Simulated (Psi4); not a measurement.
**GaBr (SMILES [Ga][Br]): a chain of runs**

Wanted: a geometry optimisation (BLYP-D4/3-21G), then the harmonic vibrations, then the energy (CCSD(T)/def2-TZVP) of GaBr. 

The calculation is run with Psi4 1.11.

## 1. The molecule

GaBr: 2 atoms, total charge 0, spin state singlet. As SMILES, `[Ga][Br]`. The shape is that of a PBE0-D4/def2-TZVP optimisation. The run starts from this shape.

Bond lengths: Ga1–Br2 2.374 Å.

## 2. A geometry optimisation at BLYP-D4/3-21G (density fitting with def2-universal-jkfit) (run 1)

File input.in:

```
memory 1600 mb

molecule {
  Ga     0.00000000     0.00000000     0.02613491
  Br     0.00000000     0.00000000     4.51289275
  units bohr
}

set geom_maxiter 60
set df_basis_scf def2-universal-jkfit

E = optimize("blyp-d4/3-21G")
```

Launch:

```sh
$ psi4 -i input.in -o input.out -n 1
```

input.out:

```text
[...]
  Running in c2v symmetry.
[...]
  Nuclear repulsion =  241.822723376575226
[...]
  Multiplicity = 1
[...]
  Nalpha       = 33
  Nbeta        = 33
[...]
    Number of basis functions: 46
[...]
   @DF-RKS iter   1: -4476.91575358199589   -4.41887e+00   3.63133e-02 ADIIS/DIIS
[...]
   @DF-RKS iter   6: -4477.31402529829029    9.09495e-13   2.36267e-09 DIIS
[...]
    Orbital Energies [Eh]
    ---------------------
    Doubly Occupied:
       1A1  -477.773213     2A1  -368.540341     3A1   -61.380905
       4A1   -55.082543     1B1   -55.081344     1B2   -55.081344
       5A1   -45.042790     6A1   -39.792129     2B2   -39.791970
       2B1   -39.791970     7A1    -8.274909     8A1    -6.113018
       3B1    -6.108509     3B2    -6.108509     9A1    -5.128078
       4B2    -3.436929     4B1    -3.436929    10A1    -3.434949
      11A1    -2.295479     5B1    -2.293656     5B2    -2.293656
       1A2    -2.290397    12A1    -2.290370    13A1    -0.665429
      14A1    -0.539262     2A2    -0.536857    15A1    -0.536844
       6B2    -0.535706     6B1    -0.535706    16A1    -0.343443
       7B2    -0.235248     7B1    -0.235248    17A1    -0.215419
[...]
  @DF-RKS Final Energy: -4477.31402529829029
   => Energetics <=
    Nuclear Repulsion Energy =            236.5660941152848125
    One-Electron Energy =               -6720.2061655649422391
    Two-Electron Energy =                2172.9186117899848796
    DFT Exchange-Correlation Energy =    -166.5891741646809123
    Empirical Dispersion Energy =          -0.0033914739358829
    VV10 Nonlocal Energy =                  0.0000000000000000
    Total Energy =                      -4477.3140252982902894
[...]
 Multipole Moments:
 ------------------------------------------------------------------------------------
     Multipole            Electronic (a.u.)      Nuclear  (a.u.)        Total (a.u.)
 ------------------------------------------------------------------------------------
 L = 1.  Multiply by 2.5417464519 to convert [e a0] to [Debye]
 Dipole X            :          0.0000000            0.0000000            0.0000000
 Dipole Y            :          0.0000000            0.0000000            0.0000000
 Dipole Z            :          0.2181502           -1.0570345           -0.8388844
 Magnitude           :                                                    0.8388844
[...]
  -Total Gradient:
     Atom            X                  Y                   Z
    ------   -----------------  -----------------  -----------------
       1        0.000000000000    -0.000000000000    -0.000030813485
       2       -0.000000000000     0.000000000000    -0.000199357209
[...]
    Final optimized geometry and variables:
    Molecular point group: c2v
    Full point group: C_inf_v
    Geometry (in Bohr), charge = 0, multiplicity = 1:
    GA           0.000000000000     0.000000000000    -2.448227230937
    BR           0.000000000000     0.000000000000     2.138228846202
    Psi4 run time: 0:00:09.05
[...]
```

On the terminal:

```text
Optimizer: Optimization complete!
```

It took 11 s on 1 thread of Intel Xeon Platinum 8259CL at 2.50GHz (Skylake/Cascade Lake), shared host; peak memory 0.3 GiB.

The path in brief:

```tsv
step	energy from the first frame kept (eV)	largest force (eV/Å)
0	0.0000	0.5926
1	-0.0149	0.0493
2	-0.0150	0.0103
```

After the run. Bond lengths: Ga1–Br2 2.427 Å.

## 3. Vibrational wavenumbers at BLYP-D4/3-21G (density fitting with def2-universal-jkfit) (run 2)

File brga.in:

```
memory 1600 MB

molecule {
  Ga     0.000000     0.000000    -0.014332
  Br     0.000000     0.000000     2.412716
  units angstrom
  symmetry c1
}

set globals {
  basis 3-21G
  t 400.0
  rotational_symmetry_number 1
  df_basis_scf def2-universal-jkfit
}

freq('blyp-d4')
```

Launch:

```sh
$ psi4 -i brga.in -o brga.out -n 1
```

brga.out:

```text
[...]
  Running in c1 symmetry.
[...]
  Nuclear repulsion =  236.566097405963916
[...]
  Multiplicity = 1
[...]
  Nalpha       = 33
  Nbeta        = 33
[...]
    Number of basis functions: 46
[...]
   @DF-RKS iter   1: -4476.92672326218508   -4.47116e+00   2.19746e-02 DIIS/ADIIS
[...]
   @DF-RKS iter  10: -4477.31402524876012    1.81899e-12   1.83491e-09 DIIS
[...]
    Orbital Energies [Eh]
    ---------------------
    Doubly Occupied:
       1A   -477.773247     2A   -368.540343     3A    -61.380940
       4A    -55.082578     5A    -55.081380     6A    -55.081380
       7A    -45.042794     8A    -39.792133     9A    -39.791973
      10A    -39.791973    11A     -8.274948    12A     -6.113056
      13A     -6.108547    14A     -6.108547    15A     -5.128076
      16A     -3.436925    17A     -3.436925    18A     -3.434949
      19A     -2.295518    20A     -2.293694    21A     -2.293694
      22A     -2.290435    23A     -2.290408    24A     -0.665490
      25A     -0.539264    26A     -0.536853    27A     -0.536840
      28A     -0.535706    29A     -0.535706    30A     -0.343469
      31A     -0.235292    32A     -0.235292    33A     -0.215408
[...]
  @DF-RKS Final Energy: -4477.31402524876012
   => Energetics <=
    Nuclear Repulsion Energy =            236.6086225606448181
    One-Electron Energy =               -6720.2898405741398165
    Two-Electron Energy =                2172.9597908568584899
    DFT Exchange-Correlation Energy =    -166.5892065565789153
    Empirical Dispersion Energy =          -0.0033915355453544
    VV10 Nonlocal Energy =                  0.0000000000000000
    Total Energy =                      -4477.3140252487601174
[...]
 Multipole Moments:
 ------------------------------------------------------------------------------------
     Multipole            Electronic (a.u.)      Nuclear  (a.u.)        Total (a.u.)
 ------------------------------------------------------------------------------------
 L = 1.  Multiply by 2.5417464519 to convert [e a0] to [Debye]
 Dipole X            :          0.0000000            0.0000000            0.0000000
 Dipole Y            :          0.0000000            0.0000000            0.0000000
 Dipole Z            :          0.2188971           -1.0568445           -0.8379475
 Magnitude           :                                                    0.8379475
[...]
  -Total Gradient:
     Atom            X                  Y                   Z
    ------   -----------------  -----------------  -----------------
       1       -0.000000000000     0.000000000000     0.000053719811
       2       -0.000000000000    -0.000000000000    -0.000283309795
[...]
  ==> Harmonic Vibrational Analysis <==
[...]
  Freq [cm^-1]                 271.0270
[...]
  IR activ [km/mol]            34.2191
[...]
  Total E_0, Enthalpy at 0 [K]                                                        -4477.31340785 [Eh]
[...]
  Total H, Enthalpy at  400.00 [K]                                                    -4477.30822627 [Eh]
[...]
  Total G, Gibbs energy at  400.00 [K]                                                -4477.34819606 [Eh]
[...]
```

On the terminal:

```text
Warning: used thermodynamics relations inappropriate for low-frequency modes: ['271.0270']
```

Run time: 19 s. Hardware: 1 thread of Intel Xeon Platinum 8259CL at 2.50GHz (Skylake/Cascade Lake), shared host; peak memory 0.33 GiB.

## 4. The energy at CCSD(T)/def2-TZVP (run 3)

File brga.xyz:

```xyz
2
BrGa
Ga     0.000000     0.000000    -0.014332
Br     0.000000     0.000000     2.412716
```

File calc.py:

```python
import psi4

psi4.set_memory('1600 MB')
psi4.set_num_threads(1)
psi4.set_output_file('psi4.out', False)

with open('brga.xyz') as f:
    atoms = ''.join(f.readlines()[2:])
molecule = psi4.geometry('0 1\n' + atoms + '')

options = {'basis': 'def2-TZVP', 'scf_type': 'pk', 'num_frozen_docc': 18}
psi4.set_options(options)

e_tot, wfn = psi4.energy("ccsd(t)", return_wfn=True)
print(f'total energy {e_tot:.8f} hartree = {e_tot * 27.211386:.5f} eV')
```

Launch:

```sh
$ python calc.py
```

psi4.out:

```text
[...]
  Running in c2v symmetry.
[...]
  Nuclear repulsion =  236.566097405963916
[...]
  Multiplicity = 1
[...]
  Nalpha       = 33
  Nbeta        = 33
[...]
    Number of basis functions: 96
[...]
   @RHF iter   1: -4494.21722729014436   -4.93311e+00   5.75474e-02 DIIS/ADIIS
[...]
   @RHF iter  12: -4495.74066289034090   -6.36646e-12   4.12614e-09 DIIS
[...]
    Orbital Energies [Eh]
    ---------------------
    Doubly Occupied:
       1A1  -489.983377     2A1  -378.849429     3A1   -65.126238
       4A1   -58.480698     1B1   -58.480431     1B2   -58.480431
       5A1   -48.200023     2B1   -42.526169     2B2   -42.526169
       6A1   -42.525188     7A1    -9.799543     8A1    -7.408379
       3B1    -7.406614     3B2    -7.406614     9A1    -6.426856
       4B1    -4.516101     4B2    -4.516101    10A1    -4.512653
      11A1    -3.149550     5B2    -3.148648     5B1    -3.148648
      12A1    -3.146624     1A2    -3.146624     2A2    -1.227906
      13A1    -1.227906    14A1    -1.225236     6B1    -1.223721
       6B2    -1.223721    15A1    -0.965607    16A1    -0.513065
       7B2    -0.400991     7B1    -0.400991    17A1    -0.345747
[...]
  @RHF Final Energy: -4495.74066289034090
   => Energetics <=
    Nuclear Repulsion Energy =            236.5660974059639159
    One-Electron Energy =               -6741.2815243542427197
    Two-Electron Energy =                2008.9747640579378185
    Total Energy =                      -4495.7406628903409000
[...]
 Multipole Moments:
 ------------------------------------------------------------------------------------
     Multipole            Electronic (a.u.)      Nuclear  (a.u.)        Total (a.u.)
 ------------------------------------------------------------------------------------
 L = 1.  Multiply by 2.5417464519 to convert [e a0] to [Debye]
 Dipole X            :          0.0000000            0.0000000            0.0000000
 Dipole Y            :          0.0000000            0.0000000            0.0000000
 Dipole Z            :         -0.1267102           -1.0570345           -1.1837447
 Magnitude           :                                                    1.1837447
[...]
      * MP2 total energy                      = -4496.208215482969536
[...]
      * CCSD total energy                     = -4496.212850895640258
[...]
      * CCSD(T) total energy                  = -4496.231509810306306
```

On the terminal:

```text
total energy -4496.23150981 hartree = -122348.69116 eV
```

It took 19 s on 1 thread of Intel Xeon Platinum 8259CL at 2.50GHz (Skylake/Cascade Lake), shared host; peak memory 0.4 GiB.

## 5. What came out

```
                                                                    quantity             value
                               run 1, BLYP-D4/3-21G: total energy at the end    -4477.31403 Eh
                                         run 1, BLYP-D4/3-21G: dipole moment            2.13 D
                                           run 1, BLYP-D4/3-21G: HOMO energy          -5.86 eV
                                           run 1, BLYP-D4/3-21G: LUMO energy          -2.22 eV
                                         run 1, BLYP-D4/3-21G: HOMO–LUMO gap           3.65 eV
                                           run 1, BLYP-D4/3-21G: bond length           2.427 Å
                                     run 1, BLYP-D4/3-21G: dispersion energy      -8.90 kJ/mol
                                   run 2, BLYP-D4/3-21G: harmonic wavenumber          271 cm⁻¹
                                     run 2, BLYP-D4/3-21G: zero-point energy        1.6 kJ/mol
run 2, BLYP-D4/3-21G: ideal-gas entropy at 400 K (symmetry number 1 as used)  62.7 cal/(mol K)
                                      run 3, CCSD(T)/def2-TZVP: total energy    -4496.23151 Eh
               run 3, CCSD(T)/def2-TZVP: HOMO energy (Hartree–Fock orbitals)          -9.41 eV
               run 3, CCSD(T)/def2-TZVP: LUMO energy (Hartree–Fock orbitals)           0.74 eV
             run 3, CCSD(T)/def2-TZVP: HOMO–LUMO gap (Hartree–Fock orbitals)          10.15 eV
      run 3, CCSD(T)/def2-TZVP: correlation energy (18 core orbitals frozen)        -490.8 mEh
                                    run 3, CCSD(T)/def2-TZVP: (T) correction        -18.66 mEh
                                     run 3, CCSD(T)/def2-TZVP: T1 diagnostic             0.011
```

In words: The optimisation (run 1, BLYP-D4/3-21G) took 3 steps and changed the energy by -0.015 eV. The one mode (run 2, BLYP-D4/3-21G) is real, so the shape is a minimum at this level. The triples (run 3, CCSD(T)/def2-TZVP) make up 3.8 % of the correlation energy.
